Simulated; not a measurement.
# YHCl2O (SMILES [OH][Y]([Cl])[Cl]) at RPA@rPW86-PBE/LANL2DZ (core potential, accuracy low)

Aim: the vertical electron affinity of YHCl2O at RPA@rPW86-PBE/LANL2DZ (core potential, accuracy low), from 2 runs. 

The calculation is run with an electronic-structure code.

6 further runs of the same task are left out: 3 for a known fault of the program, 3 set aside as unsound or not needed.

## 1. The structure to begin with

The species is YHCl2O (5 atoms), meant as a singlet with charge 0. As SMILES, `[OH][Y]([Cl])[Cl]`. The shape is that of a PBE0-D4/def2-TZVP optimisation. This is one conformer, not always the lowest.

Bond lengths: O1–Y2 1.980 Å, Y2–Cl3 2.463 Å, Y2–Cl4 2.463 Å, O1–H5 0.953 Å. Angles: O1–Y2–Cl3 118.9°, O1–Y2–Cl4 118.9°, Cl3–Y2–Cl4 122.2°, Y2–O1–H5 179.9°.

## 2. A single-point energy at RPA@rPW86-PBE/LANL2DZ (core potential, accuracy low)

job.yaml

```yaml
crystal:
  periodic: [false, false, false]
  atoms:
    - {symbol: O, position_ang: [-1.112200, 0.946200, 0.200300]}
    - {symbol: "Y", position_ang: [0.382200, -0.324800, -0.070300]}
    - {symbol: Cl, position_ang: [2.690300, 0.458400, 0.284200]}
    - {symbol: Cl, position_ang: [-0.128800, -2.637500, -0.746100]}
    - {symbol: H, position_ang: [-1.831600, 1.557700, 0.331900]}
basis:
  gaussian:
    orbitals: LANL2DZ.json
output: {orbitals: {seedname: orbitals}}
correlation:
  method: rpa
accuracy: low
hamiltonian:
  xc: {name: rPW86-PBE}
```

The basis set LANL2DZ is read from a file made from the Basis Set Exchange's data (not shown).

Run with:

```
dft run job.yaml --threads 1 --pin off --max-ram 2610MiB --events-out events.jsonl --progress --plain --runs-dir runs
```

The program printed:

```text
Warning: RAYON_NUM_THREADS=1 ignored (pool sized by the plan → 1); use --threads N
Functional definition: rPW86-PBE
  name "rPW86-PBE"
  exchange = rpw86_x
  correlation = pbe_c
689 factors; integrals over basis functions are off by at most 4.2e-4 eV
mean field evaluation 1: about -3914.3944 eV, gradient 6.7e1 eV
mean field evaluation 2: about -3914.3785 eV, gradient 6.7e1 eV
mean field evaluation 4: about -3922.1712 eV, gradient 1.9e1 eV
mean field evaluation 8: about -3923.7840 eV, gradient 6.7e-2 eV
mean field evaluation 16: about -3923.7784 eV, gradient 7.0e-5 eV
mean field -3923.77838871 eV, -144.1961961524 hartree, gradient 8.0e-7 eV, S^2 0.000000; 0 other end points of the search recorded, 0 dependent functions left out
1 core orbitals not correlated: weight in the atoms' cores, before any rotation towards them, 1.000 or more for the frozen orbitals, at most 0.000 for the correlated occupied ones
reference -3880.65605298 eV, -142.6114795440 hartree; 16, 16 occupied and 32, 32 virtual orbitals, 689 factors
Total energy: -3893.19013670 eV, -143.0720986246 hartree
```

It took 8.4 s on 1 thread of Arm Neoverse V1, shared host; peak memory 0.27 GiB.

## 3. The doublet anion at the same level

job.yaml, as its differences from that of step 2:

```diff
@@ -11,3 +11,8 @@
     orbitals: LANL2DZ.json
-output: {orbitals: {seedname: orbitals}}
+total_charge: -1
+magnetization:
+  spin_polarized: true
+  initial_magnetization: 1
+hamiltonian:
+  xc: {name: rPW86-PBE}
 correlation:
@@ -15,3 +20,2 @@
 accuracy: low
-hamiltonian:
-  xc: {name: rPW86-PBE}
+output: {orbitals: {seedname: orbitals}}
```

The basis set LANL2DZ is read from a file made from the Basis Set Exchange's data (not shown).

Run with:

```
dft run job.yaml --threads 1 --pin off --max-ram 2610MiB --events-out events.jsonl --progress --plain --runs-dir runs
```

The program printed:

```text
Warning: RAYON_NUM_THREADS=1 ignored (pool sized by the plan → 1); use --threads N
Functional definition: rPW86-PBE
  name "rPW86-PBE"
  exchange = rpw86_x
  correlation = pbe_c
690 factors; integrals over basis functions are off by at most 3.0e-4 eV
mean field evaluation 1: about -3922.4022 eV, gradient 2.6e1 eV
mean field evaluation 2: about -3922.3863 eV, gradient 2.6e1 eV
mean field evaluation 4: about -3924.8081 eV, gradient 5.1e0 eV
mean field evaluation 8: about -3925.0761 eV, gradient 2.4e-1 eV
mean field evaluation 16: about -3925.0763 eV, gradient 4.0e-5 eV
mean field -3925.07633517 eV, -144.2438948051 hartree, gradient 1.9e-6 eV, S^2 0.751014; 2 other end points of the search recorded, 0 dependent functions left out
1 core orbitals not correlated: weight in the atoms' cores, before any rotation towards them, 1.000 or more for the frozen orbitals, at most 0.000 for the correlated occupied ones
reference -3881.58766985 eV, -142.6457158324 hartree; 17, 16 occupied and 31, 32 virtual orbitals, 690 factors
Total energy: -3894.20653456 eV, -143.1094505572 hartree
```

Run time: 16 s. Hardware: 1 thread of Arm Neoverse V1, shared host; peak memory 0.3 GiB.

## 4. Outcome

At RPA@rPW86-PBE/LANL2DZ (core potential, accuracy low), 1 core orbital frozen:

| quantity | value |
| --- | --- |
| singlet YHCl2O: total energy | -143.07210 Eh |
| singlet YHCl2O: HOMO energy (rPW86-PBE Kohn–Sham orbitals) | -7.44 eV |
| singlet YHCl2O: LUMO energy (rPW86-PBE Kohn–Sham orbitals) | -3.66 eV |
| singlet YHCl2O: HOMO–LUMO gap (rPW86-PBE Kohn–Sham orbitals) | 3.78 eV |
| singlet YHCl2O: RPA correlation energy (valence) | -460.6 mEh |
| doublet anion: total energy | -143.10945 Eh |
| doublet anion: HOMO energy (rPW86-PBE Kohn–Sham orbitals) (highest over α and β) | 1.18 eV |
| doublet anion: LUMO energy (rPW86-PBE Kohn–Sham orbitals) (lowest over α and β) | 2.24 eV |
| doublet anion: RPA correlation energy (valence) | -463.7 mEh |
| doublet anion: ⟨S²⟩ of the reference determinant | 0.751 |
| vertical electron affinity (to the doublet anion) | 1.016 eV |

In words: At fixed nuclei the extra electron is bound by 1.02 eV (98 kJ/mol). The basis has no diffuse functions, so the error can be as large as this value. The accuracy setting (singlet YHCl2O) is loose, so the last digits carry no meaning. The accuracy setting (doublet anion) is loose, so the last digits carry no meaning. The HOMO (doublet anion) lies at positive energy, 1.18 eV: the electron is unbound at this level or held by a compact basis; values depend on the basis.
